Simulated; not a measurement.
# SiBiS2: what a guessed cell relaxes into, part 2 of 3

Aim: relax a trial structure of SiBiS2 and see where it ends.

DFT PBE, scalar-relativistic, plane waves, PAW. The steps go on from the part before.

### 4 Final relaxation

The end of the coarse run is made exact in the group found at a tolerance of 0.06 Å and reduced to its primitive cell.

input.yaml reads:

```yaml
crystal:
  lattice:
    - [1.7021328423, 0.9827268547, 8.1978179413]
    - [-1.7021328423, 0.9827268547, 8.1978179413]
    - [0.0, -1.9654537093, 8.1978179413]
  atoms:
    - { symbol: Si, position: [0.5, 0.5, 0.5] }
    - { symbol: Bi, position: [0.0, 0.0, 0.0] }
    - { symbol: S, position: [0.2213242784, 0.2213242784, 0.2213242784] }
    - { symbol: S, position: [0.7786757216, 0.7786757216, 0.7786757216] }
basis:
  ecutwfc: 420
kpoints:
  mp_grid: { grid: [18, 18, 18] }
hamiltonian:
  xc: pbe
scf:
  occupations: { method: gaussian, width: 0.1 }
output:
  forces: true
  stress: true
  eigenvalues: true
relax:
  adjacent_minimum: "off"
  f_tol: 0.01
  max_steps: 80
  cell: { stress_tol: 0.05 }
```

On the command line:

```
> dft run input.yaml --threads 1 --pin off --max-ram 2560MiB --backend cpu --events-out ev --progress --plain --runs-dir out
```

Log:

```text
Warning: RAYON_NUM_THREADS=1 ignored (pool sized by the plan → 1); use --threads N
basis.fft_grid_basis auto: the FFT boxes are laid along the combinations [[1, 0, -1], [0, 1, -1], [0, 0, 1]] of the cell's own vectors, 3.404, 3.404 and 8.430 Å long. The dense box has 24×24×60 points. Along the cell's own vectors, as sized, it would have 60×60×60, 6.25 times as many. Of the 12 symmetry operations that the crystal satisfies within crystal.symmetry.tolerance (time reversal apart; of a slab, those that keep its plane) the dense box along the cell's own vectors carries 12, and the one as laid loses 8 of those. basis.fft_grid_basis: typed keeps the cell's own vectors: state it where this run's energies or levels are differenced outside the engine with another run's, or held beside a run that keeps those vectors.
Engine: dft, x86_64-unknown-linux-gnu
Pseudopotentials: kind: paw
Pseudopotential: Si, paw, valence charge 4, recommended cutoff 420 eV (normal), Si.paw
Pseudopotential: Bi, paw, valence charge 15, recommended cutoff 420 eV (normal), Bi.paw
Pseudopotential: S, paw, valence charge 6, recommended cutoff 420 eV (normal), S.paw
Functional definition: PBE
  parameter kappa = 0.804
  parameter beta = 0.06672455060314922
  exchange = pbe_x(kappa = kappa, mu = beta*pi^2/3)
  correlation = pbe_c(beta = beta)
Crystal: 4 atoms, lattice volume = 82.276 Å³
Basis set: ecut = 420 eV, 1617 PW (Γ), FFT grids on a1−a3, a2−a3, a3, exchange–correlation on 48×48×120 points (8 copies of the dense FFT grid, shifted against one another)
Bands: 20, of which v1, the nominal top of the filled ones, is band 16 counted from 1 (15 counted from 0)
Symmetry: 12 space group operations
Space group: R-3m (ITA 166), of the structure as read, at distance tolerance 4.3e-5 Å
k-points: 580 of 5832
Non-local potential: Si, projectors of the file, l = 0: 2, l = 1: 2, l = 2: 2
Non-local potential: Bi, projectors of the file, l = 0: 2, l = 1: 2, l = 2: 2, l = 3: 2
Non-local potential: S, projectors of the file, l = 0: 2, l = 1: 2, l = 2: 2
PAW form: soft (Blöchl's): semilocal exchange-correlation on the pseudo side does not see the compensation charge
PAW one-centre angular grid: Si, 110 points (default); XC on 64 Gauss nodes
PAW one-centre angular grid: Bi, 590 points (default); XC on 64 Gauss nodes
PAW one-centre angular grid: S, 110 points (default); XC on 64 Gauss nodes
Initial density: superposition of atomic densities (neutral atoms: chi_scale 0, normalization atom), corrected by the library's trained network
Initial wavefunctions: pseudopotential atomic-orbital guess
Functional: x = pbe(κ = 0.804, μ = 0.2195149727645171), c = pbe(β = 0.06672455060314922)
SCF iter   1: F=—  HF=-14837.337926 eV  |F-HF|=—  |Δ(HF+E_count)|=         —  Δρ=3.03e-3  dr2=3.49e-2  ethr=1.77e-3  ⟨swp⟩=6.0  Hψ=59973  notcnv=0
preconditioner: auto → Kerker (q_TF=auto, 2.319 Å⁻¹)  [metal: Δε(μ)=0.006 eV  Ē_g=9.411 eV  σ=0.100 eV  W_gap=0.03  n_scr=18 (ndim 8)  ℏωp=18.8 eV  f_vac=0.000  D(μ)=1.81/eV (n_scr^D=4)]
SCF iter   2: F=—  HF=-14837.333043 eV  |F-HF|=—  |Δ(HF+E_count)|=   4.88e-3  Δρ=1.76e-3  dr2=1.53e-2  ethr=1.12e-4  ⟨swp⟩=1.0  Hψ=16242  notcnv=0
SCF iter   3: F=—  HF=-14837.331274 eV  |F-HF|=—  |Δ(HF+E_count)|=   1.77e-3  Δρ=3.97e-4  dr2=2.25e-4  ethr=4.95e-5  ⟨swp⟩=2.1  Hψ=13810  notcnv=0
SCF iter   4: F=—  HF=-14837.331230 eV  |F-HF|=—  |Δ(HF+E_count)|=   4.37e-5  Δρ=1.71e-4  dr2=9.79e-5  ethr=7.27e-7  ⟨swp⟩=2.0  Hψ=20458  notcnv=0
SCF iter   5: F=—  HF=-14837.331274 eV  |F-HF|=—  |Δ(HF+E_count)|=   4.32e-5  Δρ=5.92e-5  dr2=1.08e-5  ethr=3.16e-7  ⟨swp⟩=1.2  Hψ=11687  notcnv=0  defer=1
SCF iter   6: F=—  HF=-14837.331274 eV  |F-HF|=—  |Δ(HF+E_count)|=   1.42e-7  Δρ=1.04e-5  dr2=3.39e-7  ethr=3.48e-8  ⟨swp⟩=2.2  Hψ=15246  notcnv=0  defer=1
SCF iter   7: F=-14837.331274 eV  HF=-14837.331274 eV  |F-HF|=1.35e-8  |Δ(HF+E_count)|=   2.71e-8  Δρ=2.69e-6  dr2=2.24e-8  ethr=3.23e-10  ⟨swp⟩=6.6  Hψ=56570  notcnv=0
SCF 1 converged in 7 iterations: F = -14837.331274 eV  dr2 = 2.24e-8
relax step   1: F+E_penalty+E_count = -14837.33127358 eV  Δ(F+E_penalty+E_count) = +0.000e0 eV  max|allowed force component| = 9.776e-2 eV/Å  Δτ_max = 0.0000 Å  P = -0.359 GPa  Ω = 82.276 Å³  (7 SCF iters, dr2 threshold 1.00e-7 eV, accepted)
Crystal: 4 atoms, lattice volume = 82.248 Å³
Basis set: ecut = 420 eV, 1593 PW (Γ), FFT grids on a1−a3, a2−a3, a3, exchange–correlation on 48×48×120 points (8 copies of the dense FFT grid, shifted against one another)
Initial density: handed on by an earlier stage of this run
Initial wavefunctions: those handed on with the density
iter 1 solved again at ethr=1.40e-6 eV; its pass at ethr=3.10e-3 eV (dr2=4.35e-4 eV) is discarded
SCF iter   1: F=—  HF=-14837.332890 eV  |F-HF|=—  |Δ(HF+E_count)|=         —  Δρ=4.20e-4  dr2=4.06e-4  ethr=1.40e-6  ⟨swp⟩=2.0  Hψ=68324  notcnv=0
preconditioner: auto → Kerker (q_TF=auto, 2.319 Å⁻¹)  [metal: Δε(μ)=0.002 eV  Ē_g=9.425 eV  σ=0.100 eV  W_gap=0.01  n_scr=18 (ndim 8)  ℏωp=18.8 eV  f_vac=0.000  D(μ)=1.94/eV (n_scr^D=4)]
SCF iter   2: F=—  HF=-14837.332855 eV  |F-HF|=—  |Δ(HF+E_count)|=   3.50e-5  Δρ=2.53e-4  dr2=1.66e-4  ethr=1.31e-6  ⟨swp⟩=1.0  Hψ=11600  notcnv=0
SCF iter   3: F=—  HF=-14837.332863 eV  |F-HF|=—  |Δ(HF+E_count)|=   7.75e-6  Δρ=4.26e-5  dr2=4.31e-6  ethr=5.37e-7  ⟨swp⟩=1.2  Hψ=11730  notcnv=0
SCF iter   4: F=—  HF=-14837.332862 eV  |F-HF|=—  |Δ(HF+E_count)|=   7.28e-7  Δρ=1.93e-5  dr2=5.07e-7  ethr=1.39e-8  ⟨swp⟩=2.4  Hψ=17552  notcnv=0
SCF iter   5: F=-14837.332862 eV  HF=-14837.332862 eV  |F-HF|=8.66e-10  |Δ(HF+E_count)|=   1.23e-8  Δρ=4.96e-6  dr2=2.06e-8  ethr=1.29e-9  ⟨swp⟩=4.8  Hψ=45090  notcnv=0
SCF 2 converged in 5 iterations: F = -14837.332862 eV  dr2 = 2.06e-8
relax step   2: F+E_penalty+E_count = -14837.33286243 eV  Δ(F+E_penalty+E_count) = -1.589e-3 eV  max|allowed force component| = 5.647e-2 eV/Å  Δτ_max = 0.0074 Å  P = -0.139 GPa  Ω = 82.248 Å³  energy of the carried Pulay correction = +3.664e-6 eV  (5 SCF iters, dr2 threshold 4.00e-7 eV, accepted)
Crystal: 4 atoms, lattice volume = 83.068 Å³
Basis set: ecut = 420 eV, 1643 PW (Γ), FFT grids on a1−a3, a2−a3, a3, exchange–correlation on 48×48×120 points (8 copies of the dense FFT grid, shifted against one another)
iter 1 solved again at ethr=3.03e-5 eV; its pass at ethr=3.10e-3 eV (dr2=9.39e-3 eV) is discarded
SCF iter   1: F=—  HF=-14837.338682 eV  |F-HF|=—  |Δ(HF+E_count)|=         —  Δρ=2.08e-3  dr2=9.23e-3  ethr=3.03e-5  ⟨swp⟩=1.7  Hψ=73093  notcnv=0
preconditioner: auto → Kerker (q_TF=auto, 2.315 Å⁻¹)  [metal: Δε(μ)=0.002 eV  Ē_g=9.453 eV  σ=0.100 eV  W_gap=0.01  n_scr=18 (ndim 8)  ℏωp=18.7 eV  f_vac=0.000  D(μ)=2.00/eV (n_scr^D=4)]
SCF iter   2: F=—  HF=-14837.337996 eV  |F-HF|=—  |Δ(HF+E_count)|=   6.86e-4  Δρ=1.24e-3  dr2=3.90e-3  ethr=2.98e-5  ⟨swp⟩=1.0  Hψ=11600  notcnv=0
SCF iter   3: F=—  HF=-14837.337463 eV  |F-HF|=—  |Δ(HF+E_count)|=   5.32e-4  Δρ=1.98e-4  dr2=8.97e-5  ethr=1.26e-5  ⟨swp⟩=1.3  Hψ=11780  notcnv=0
SCF iter   4: F=—  HF=-14837.337384 eV  |F-HF|=—  |Δ(HF+E_count)|=   7.95e-5  Δρ=6.06e-5  dr2=4.14e-6  ethr=2.89e-7  ⟨swp⟩=2.4  Hψ=15804  notcnv=0
SCF iter   5: F=—  HF=-14837.337385 eV  |F-HF|=—  |Δ(HF+E_count)|=   6.92e-7  Δρ=1.32e-5  dr2=2.33e-7  ethr=1.34e-8  ⟨swp⟩=2.1  Hψ=17130  notcnv=0
SCF iter   6: F=-14837.337385 eV  HF=-14837.337385 eV  |F-HF|=5.28e-11  |Δ(HF+E_count)|=   8.18e-8  Δρ=3.27e-6  dr2=1.34e-8  ethr=6.43e-10  ⟨swp⟩=5.3  Hψ=52470  notcnv=0
SCF 3 converged in 6 iterations: F = -14837.337385 eV  dr2 = 1.34e-8
relax step   3: F+E_penalty+E_count = -14837.33738467 eV  Δ(F+E_penalty+E_count) = -4.522e-3 eV  max|allowed force component| = 4.965e-2 eV/Å  Δτ_max = 0.0392 Å  P = +0.296 GPa  Ω = 83.068 Å³  energy of the carried Pulay correction = -1.023e-4 eV  (6 SCF iters, dr2 threshold 1.99e-7 eV, accepted)
[... from here on, the SCF cycles and remarks between the steps are left out ...]
relax step   4: F+E_penalty+E_count = -14837.34456728 eV  Δ(F+E_penalty+E_count) = -7.183e-3 eV  max|allowed force component| = 7.846e-2 eV/Å  Δτ_max = 0.0445 Å  P = +0.739 GPa  Ω = 84.441 Å³  energy of the carried Pulay correction = -2.776e-4 eV  (6 SCF iters, dr2 threshold 4.00e-7 eV, accepted)
relax step   5: F+E_penalty+E_count = -14837.38889852 eV  Δ(F+E_penalty+E_count) = -4.433e-2 eV  max|allowed force component| = 1.972e-1 eV/Å  Δτ_max = 0.0724 Å  P = +1.582 GPa  Ω = 87.017 Å³  energy of the carried Pulay correction = -5.987e-4 eV  (6 SCF iters, dr2 threshold 4.00e-7 eV, accepted)
relax step   6: F+E_penalty+E_count = -14837.46200204 eV  Δ(F+E_penalty+E_count) = -7.310e-2 eV  max|allowed force component| = 1.402e-1 eV/Å  Δτ_max = 0.0431 Å  P = +1.443 GPa  Ω = 89.630 Å³  energy of the carried Pulay correction = -9.148e-4 eV  (6 SCF iters, dr2 threshold 4.00e-7 eV, accepted)
relax step   7: F+E_penalty+E_count = -14837.50612472 eV  Δ(F+E_penalty+E_count) = -4.412e-2 eV  max|allowed force component| = 1.101e-1 eV/Å  Δτ_max = 0.0306 Å  P = +0.146 GPa  Ω = 93.222 Å³  energy of the carried Pulay correction = -1.334e-3 eV  (6 SCF iters, dr2 threshold 4.00e-7 eV, accepted)
relax step   8: F+E_penalty+E_count = -14837.47480134 eV  Δ(F+E_penalty+E_count) = +3.132e-2 eV  max|allowed force component| = 7.230e-1 eV/Å  Δτ_max = 0.0819 Å  P = +1.752 GPa  Ω = 96.157 Å³  energy of the carried Pulay correction = -1.664e-3 eV  (6 SCF iters, dr2 threshold 4.00e-7 eV, rejected (line search))
relax step   9: F+E_penalty+E_count = -14837.51317535 eV  Δ(F+E_penalty+E_count) = -7.051e-3 eV  max|allowed force component| = 6.129e-3 eV/Å  Δτ_max = 0.0273 Å  P = +0.005 GPa  Ω = 95.068 Å³  energy of the carried Pulay correction = -1.543e-3 eV  (10 SCF iters, accepted)
relax step  10: F+E_penalty+E_count = -14837.51323482 eV  Δ(F+E_penalty+E_count) = -5.946e-5 eV  max|allowed force component| = 7.853e-3 eV/Å  Δτ_max = 0.0013 Å  P = +0.004 GPa  Ω = 95.176 Å³  energy of the carried Pulay correction = -1.555e-3 eV  (5 SCF iters, dr2 threshold 3.87e-8 eV, accepted)
relax step  11: F+E_penalty+E_count = -14837.54662884 eV  Δ(F+E_penalty+E_count) = -3.339e-2 eV  max|allowed force component| = 9.613e-3 eV/Å  Δτ_max = 0.0000 Å  P = +0.500 GPa  Ω = 95.176 Å³  stress off target by 1.31e0 GPa  SCF on the basis re-selected at this cell (its energy is not comparable with the rows above)  (8 SCF iters)
relax step  12: F+E_penalty+E_count = -14837.56546867 eV  Δ(F+E_penalty+E_count) = -1.884e-2 eV  max|allowed force component| = 2.234e-2 eV/Å  Δτ_max = 0.0326 Å  P = +0.273 GPa  Ω = 98.074 Å³  energy of the carried Pulay correction = -3.618e-4 eV  (6 SCF iters, dr2 threshold 4.00e-7 eV, accepted)
relax step  13: F+E_penalty+E_count = -14837.57992463 eV  Δ(F+E_penalty+E_count) = -1.446e-2 eV  max|allowed force component| = 3.399e-2 eV/Å  Δτ_max = 0.0384 Å  P = +0.264 GPa  Ω = 101.542 Å³  energy of the carried Pulay correction = -9.084e-4 eV  (6 SCF iters, dr2 threshold 4.00e-7 eV, accepted)
relax step  14: F+E_penalty+E_count = -14837.58569804 eV  Δ(F+E_penalty+E_count) = -5.773e-3 eV  max|allowed force component| = 5.226e-2 eV/Å  Δτ_max = 0.0283 Å  P = -0.055 GPa  Ω = 104.920 Å³  energy of the carried Pulay correction = -1.583e-3 eV  (6 SCF iters, dr2 threshold 4.00e-7 eV, accepted)
relax step  15: F+E_penalty+E_count = -14837.58661878 eV  Δ(F+E_penalty+E_count) = -9.207e-4 eV  max|allowed force component| = 2.312e-3 eV/Å  Δτ_max = 0.0168 Å  P = +0.014 GPa  Ω = 106.447 Å³  energy of the carried Pulay correction = -1.941e-3 eV  (5 SCF iters, dr2 threshold 1.71e-7 eV, accepted)
relax step  16: F+E_penalty+E_count = -14837.58662528 eV  Δ(F+E_penalty+E_count) = -6.499e-6 eV  max|allowed force component| = 2.704e-3 eV/Å  Δτ_max = 0.0026 Å  P = +0.004 GPa  Ω = 106.746 Å³  energy of the carried Pulay correction = -2.016e-3 eV  (5 SCF iters, dr2 threshold 9.59e-9 eV, accepted)
relax step  17: F+E_penalty+E_count = -14837.58656429 eV  Δ(F+E_penalty+E_count) = +6.099e-5 eV  max|allowed force component| = 2.180e-3 eV/Å  Δτ_max = 0.0033 Å  P = -0.003 GPa  Ω = 107.095 Å³  energy of the carried Pulay correction = -2.103e-3 eV  (7 SCF iters, accepted)
relax step  18: F+E_penalty+E_count = -14837.59115263 eV  Δ(F+E_penalty+E_count) = -4.588e-3 eV  max|allowed force component| = 1.376e-3 eV/Å  Δτ_max = 0.0000 Å  P = +0.037 GPa  Ω = 107.095 Å³  stress off target by 1.50e-1 GPa  SCF on the basis re-selected at this cell (its energy is not comparable with the rows above)  (8 SCF iters)
relax step  19: F+E_penalty+E_count = -14837.59221931 eV  Δ(F+E_penalty+E_count) = -1.067e-3 eV  max|allowed force component| = 1.553e-3 eV/Å  Δτ_max = 0.0152 Å  P = +0.066 GPa  Ω = 108.738 Å³  energy of the carried Pulay correction = -1.693e-4 eV  (6 SCF iters, dr2 threshold 5.65e-8 eV, accepted)
relax step  20: F+E_penalty+E_count = -14837.59265097 eV  Δ(F+E_penalty+E_count) = -4.317e-4 eV  max|allowed force component| = 2.423e-2 eV/Å  Δτ_max = 0.0218 Å  P = +0.034 GPa  Ω = 111.262 Å³  energy of the carried Pulay correction = -4.706e-4 eV  (7 SCF iters, dr2 threshold 2.05e-8 eV, accepted)
relax step  21: F+E_penalty+E_count = -14837.59265967 eV  Δ(F+E_penalty+E_count) = -8.705e-6 eV  max|allowed force component| = 9.242e-4 eV/Å  Δτ_max = 0.0045 Å  P = +0.012 GPa  Ω = 111.893 Å³  energy of the carried Pulay correction = -5.538e-4 eV  (5 SCF iters, dr2 threshold 3.67e-8 eV, accepted)
relax step  22: F+E_penalty+E_count = -14837.59263484 eV  Δ(F+E_penalty+E_count) = +2.483e-5 eV  max|allowed force component| = 3.515e-4 eV/Å  Δτ_max = 0.0016 Å  P = +0.000 GPa  Ω = 112.106 Å³  energy of the carried Pulay correction = -5.828e-4 eV  (7 SCF iters, accepted)
Basis set: ecut = 420 eV, 2223 PW (Γ), FFT grids on a1−a3, a2−a3, a3, exchange–correlation on 48×48×162 points (8 copies of the dense FFT grid, shifted against one another)
iter 1 solved again at ethr=1.42e-6 eV; its pass at ethr=3.10e-3 eV (dr2=4.41e-4 eV) is discarded
SCF iter   1: F=—  HF=-14837.590290 eV  |F-HF|=—  |Δ(HF+E_count)|=         —  Δρ=2.25e-4  dr2=1.89e-6  ethr=1.42e-6  ⟨swp⟩=3.1  Hψ=93418  notcnv=0
eigensolver tolerance schedule: the retry pair's looser diagonalisation over-reported the residual by 232.71 of it (diagonalisation noise at 0.12 of the residual, at the tolerance the schedule requests for it); recorded, not acted on — ethr = c·dr2/N_el stays at c = 1.0e-1
preconditioner: auto → LDOS  [metal: Δε(μ)=0.005 eV  Ē_g=9.498 eV  σ=0.100 eV  W_gap=0.03  n_scr=8 (ndim 8)  ℏωp=16.1 eV  f_vac=0.157  D(μ)=1.45/eV (n_scr^D=4)  β→1.0]
SCF iter   2: F=—  HF=-14837.593234 eV  |F-HF|=—  |Δ(HF+E_count)|=   2.94e-3  Δρ=1.38e-5  dr2=5.83e-7  ethr=6.09e-9  ⟨swp⟩=2.9  Hψ=22559  notcnv=0
SCF iter   3: F=—  HF=-14837.593233 eV  |F-HF|=—  |Δ(HF+E_count)|=   5.66e-7  Δρ=6.28e-6  dr2=6.51e-8  ethr=1.88e-9  ⟨swp⟩=2.7  Hψ=20373  notcnv=0
SCF iter   4: F=—  HF=-14837.593234 eV  |F-HF|=—  |Δ(HF+E_count)|=   7.65e-7  Δρ=2.26e-6  dr2=2.25e-8  ethr=2.10e-10  ⟨swp⟩=2.0  Hψ=17321  notcnv=0
SCF iter   5: F=—  HF=-14837.593234 eV  |F-HF|=—  |Δ(HF+E_count)|=   4.23e-8  Δρ=1.22e-6  dr2=4.17e-9  ethr=7.27e-11  ⟨swp⟩=2.0  Hψ=15048  notcnv=0
SCF iter   6: F=—  HF=-14837.593234 eV  |F-HF|=—  |Δ(HF+E_count)|=   4.66e-9  Δρ=3.12e-7  dr2=2.71e-10  ethr=1.34e-11  ⟨swp⟩=2.1  Hψ=15904  notcnv=0
SCF iter   7: F=-14837.593234 eV  HF=-14837.593234 eV  |F-HF|=5.46e-12  |Δ(HF+E_count)|=  3.33e-10  Δρ=8.48e-8  dr2=1.49e-11  ethr=1.00e-12  ⟨swp⟩=4.2  Hψ=55874  notcnv=0
SCF 23 converged in 7 iterations: F = -14837.593234 eV  dr2 = 1.49e-11
relax step  23: F+E_penalty+E_count = -14837.59323379 eV  Δ(F+E_penalty+E_count) = -5.989e-4 eV  max|allowed force component| = 1.405e-4 eV/Å  Δτ_max = 0.0000 Å  P = -0.003 GPa  Ω = 112.106 Å³  stress off target by 6.78e-3 GPa  SCF on the basis re-selected at this cell (its energy is not comparable with the rows above)  (7 SCF iters)
basis re-selected at this cell: Δ(F+E_penalty+E_count) = -5.989e-4 eV, ΔP = -0.003 GPa vs the last step (what re-selecting the basis moved, of the pressure what is left beyond the Pulay correction that the steps carried, after the strain that the cell walked since its last selection, with what the two solves' SCF thresholds leave and, on support functions, any second-order correction that the steps lacked; it is no measure of the basis error at this ecutwfc). The dense FFT grid was sized anew with the basis: this SCF ran on 24×24×81 points, the steps before it on 24×24×80, so part of this shift can come from that change (see relax.cell in the input reference). This SCF's stress stands 6.78e-3 GPa from its target on what of the cell is left free (relax.cell.stress_tol is 5.00e-2 GPa) and its largest allowed force component is 1.41e-4 eV/Å (relax.f_tol is 1.00e-2 eV/Å): within both
SCF converged after 7 iterations
Free energy (F): -14837.593234 eV
Harris-Foulkes:  -14837.593234 eV  (|F-HF|=5.46e-12)
Internal energy: -14837.585994 eV  (E = F + TS)
E sigma→0 (E₀):  -14837.589614 eV
Entropy (-TS):   -0.007240 eV (-1.810 meV/atom)
Fermi energy:    5.820264 eV
--- Per-component energies (eV) ---
  E_band       = -186.534279
  E_kinetic    = 559.954045
  E_local      = -2562.328360  (includes V_loc(G=0)·N_el)
  E_nonlocal   = 640.159198
  E_hartree    = 920.414543
  E_xc         = -401.392908
  E_vxc        = -366.892347  (∫ρ·V_xc dr)
  E_paw        = -12376.209482  (= ΣΔE_a)
  E_vpaw       = -298.255651  (= ΣTr[D̂ρ^β])
  E_aug_tail   = -0.000427  (compensation charges beyond the density's cutoff)
  E_ewald      = -1618.182604
  E_smearing   = -0.007240  (= −TS)
  E_closure    = 0.000000  (closes the sum)
  Σ components = -14837.593234   (vs F -14837.593234, Δ=0.00e0)
--- Forces (eV/Å), atoms counted from 1 ---
  atom   1  Si    -0.00000000     0.00000000    -0.00000000
  atom   2  Bi     0.00000000     0.00000000    -0.00000000
  atom   3  S     -0.00000000     0.00000000     0.00014052
  atom   4  S      0.00000000    -0.00000000    -0.00014052
  max |Σ_I F_I| component: 2.71e-20 eV/Å
--- Stress (GPa, compression-positive) ---
       -0.006781      -0.000000      -0.000000
       -0.000000      -0.006781       0.000000
       -0.000000       0.000000       0.004416
  P = ⅓ Tr σ = -0.0030 GPa (-0.030 kbar)
--- Band table (eV; the first three rows and the last of 580) ---
  k-point 0: bands = ["-17.2099", "-17.2099", "-17.1874", "-17.0181", "-17.0181", "-10.7878", "-8.2115", "-6.9266", "-1.0284", "2.7833", "3.6640", "3.9521", "3.9521", "4.0130", "4.0130", "8.0866", "8.9257", "9.5919", "9.5919", "9.6583"]
  k-point 1: bands = ["-17.2113", "-17.2027", "-17.1824", "-17.0216", "-17.0189", "-10.7421", "-8.1795", "-6.8716", "-1.0063", "2.8162", "3.3823", "3.6196", "3.7027", "3.9950", "4.2467", "8.2837", "9.1419", "9.3860", "9.6824", "9.9767"]
  k-point 2: bands = ["-17.2174", "-17.1820", "-17.1659", "-17.0317", "-17.0213", "-10.6059", "-8.0857", "-6.7069", "-0.9499", "2.3840", "2.9847", "3.2102", "3.5255", "3.8077", "4.3757", "8.4406", "9.1227", "9.8208", "9.9447", "10.0604"]
  k-point 579: bands = ["-17.2099", "-17.2099", "-17.1874", "-17.0181", "-17.0181", "-10.7878", "-8.2118", "-6.9260", "-1.0364", "3.1817", "3.1998", "3.9521", "3.9521", "4.0130", "4.0130", "8.2746", "8.9254", "9.5919", "9.5919", "9.8970"]
--- Relaxed structure (20 steps of the walk, 19 accepted, 3 SCFs on fresh bases) ---
  F+E_penalty+E_count = -14837.59323379 eV   max|allowed force component| = 1.405e-4 eV/Å   (the final SCF, on the basis selected at the relaxed cell)
  cell:  # Å, volume = 112.1057 Å³
    - [1.6506504237835091, 0.9530034665335273, 11.877547583481212]
    - [-1.6506504237835091, 0.9530034665335273, 11.877547583481212]
    - [5.376980736737389e-33, -1.9060069329946119, 11.877547583487024]
  atoms:
    - { symbol: Si, position: [0.5000000000000001, 0.5000000000000001, 0.5] }
    - { symbol: Bi, position: [-3.526799221408091e-19, -3.526799221408088e-19, -3.5267992215269094e-19] }
    - { symbol: S, position: [0.2038067407361229, 0.2038067407361229, 0.20380674073612284] }
    - { symbol: S, position: [0.7961932592638773, 0.7961932592638773, 0.7961932592638771] }
```

Run time: 22 min. Hardware: 1 thread of Intel Xeon at 2.70GHz, shared host; peak memory 1.2 GiB.

The steps of the relaxation:

| step | energy from step 1 (eV/cell) | largest force component (eV/Å) | pressure (GPa) | volume (Å³) |
| --- | --- | --- | --- | --- |
| 1 | 0.0000 | 0.0978 | -0.36 | 82.28 |
| 2 | -0.0016 | 0.0565 | -0.14 | 82.25 |
| 3 | -0.0061 | 0.0496 | 0.30 | 83.07 |
| 4 | -0.0133 | 0.0785 | 0.74 | 84.44 |
| 5 | -0.0576 | 0.1972 | 1.58 | 87.02 |
| 6 | -0.1307 | 0.1402 | 1.44 | 89.63 |
| 7 | -0.1749 | 0.1101 | 0.15 | 93.22 |
| 8 | -0.1435 | 0.7230 | 1.75 | 96.16 |
| 9 | -0.1819 | 0.0061 | 0.00 | 95.07 |
| 10 | -0.1820 | 0.0079 | 0.00 | 95.18 |
| 11 | -0.2154 | 0.0096 | 0.50 | 95.18 |
| 12 | -0.2342 | 0.0223 | 0.27 | 98.07 |
| 13 | -0.2487 | 0.0340 | 0.26 | 101.54 |
| 14 | -0.2544 | 0.0523 | -0.05 | 104.92 |
| 15 | -0.2553 | 0.0023 | 0.01 | 106.45 |
| 16 | -0.2554 | 0.0027 | 0.00 | 106.75 |
| 17 | -0.2553 | 0.0022 | 0.00 | 107.10 |
| 18 | -0.2599 | 0.0014 | 0.04 | 107.10 |
| 19 | -0.2609 | 0.0016 | 0.07 | 108.74 |
| 20 | -0.2614 | 0.0242 | 0.03 | 111.26 |
| 21 | -0.2614 | 0.0009 | 0.01 | 111.89 |
| 22 | -0.2614 | 0.0004 | 0.00 | 112.11 |
| 23 | -0.2620 | 0.0001 | 0.00 | 112.11 |

Step 1 is the start. Steps 11, 18, 23 each repeat the geometry before them on a plane-wave basis chosen anew, so the energy can jump there without any move. Step 8 was tried and not accepted.

Lengths and angles in the start's conventional setting:

|  | before | after | change |
| --- | --- | --- | --- |
| a (Å) | 3.404 | 3.301 | -3.0 % |
| b (Å) | 3.404 | 3.301 | -3.0 % |
| c (Å) | 24.593 | 35.633 | +44.9 % |
| volume (Å³/atom) | 20.57 | 28.03 | +36.3 % |
| shortest distance (Å) | 2.381 | 2.320 | -2.6 % |
| space group (0.01 Å) | R-3m | R-3m | same |

The end holds layers, chains or molecules that no bond joins, and this functional has no dispersion term, so the space between them comes out too large.

The run keeps the 12 symmetry operations of the start, so it could not have lowered the symmetry.

[end of part 2 of 3]
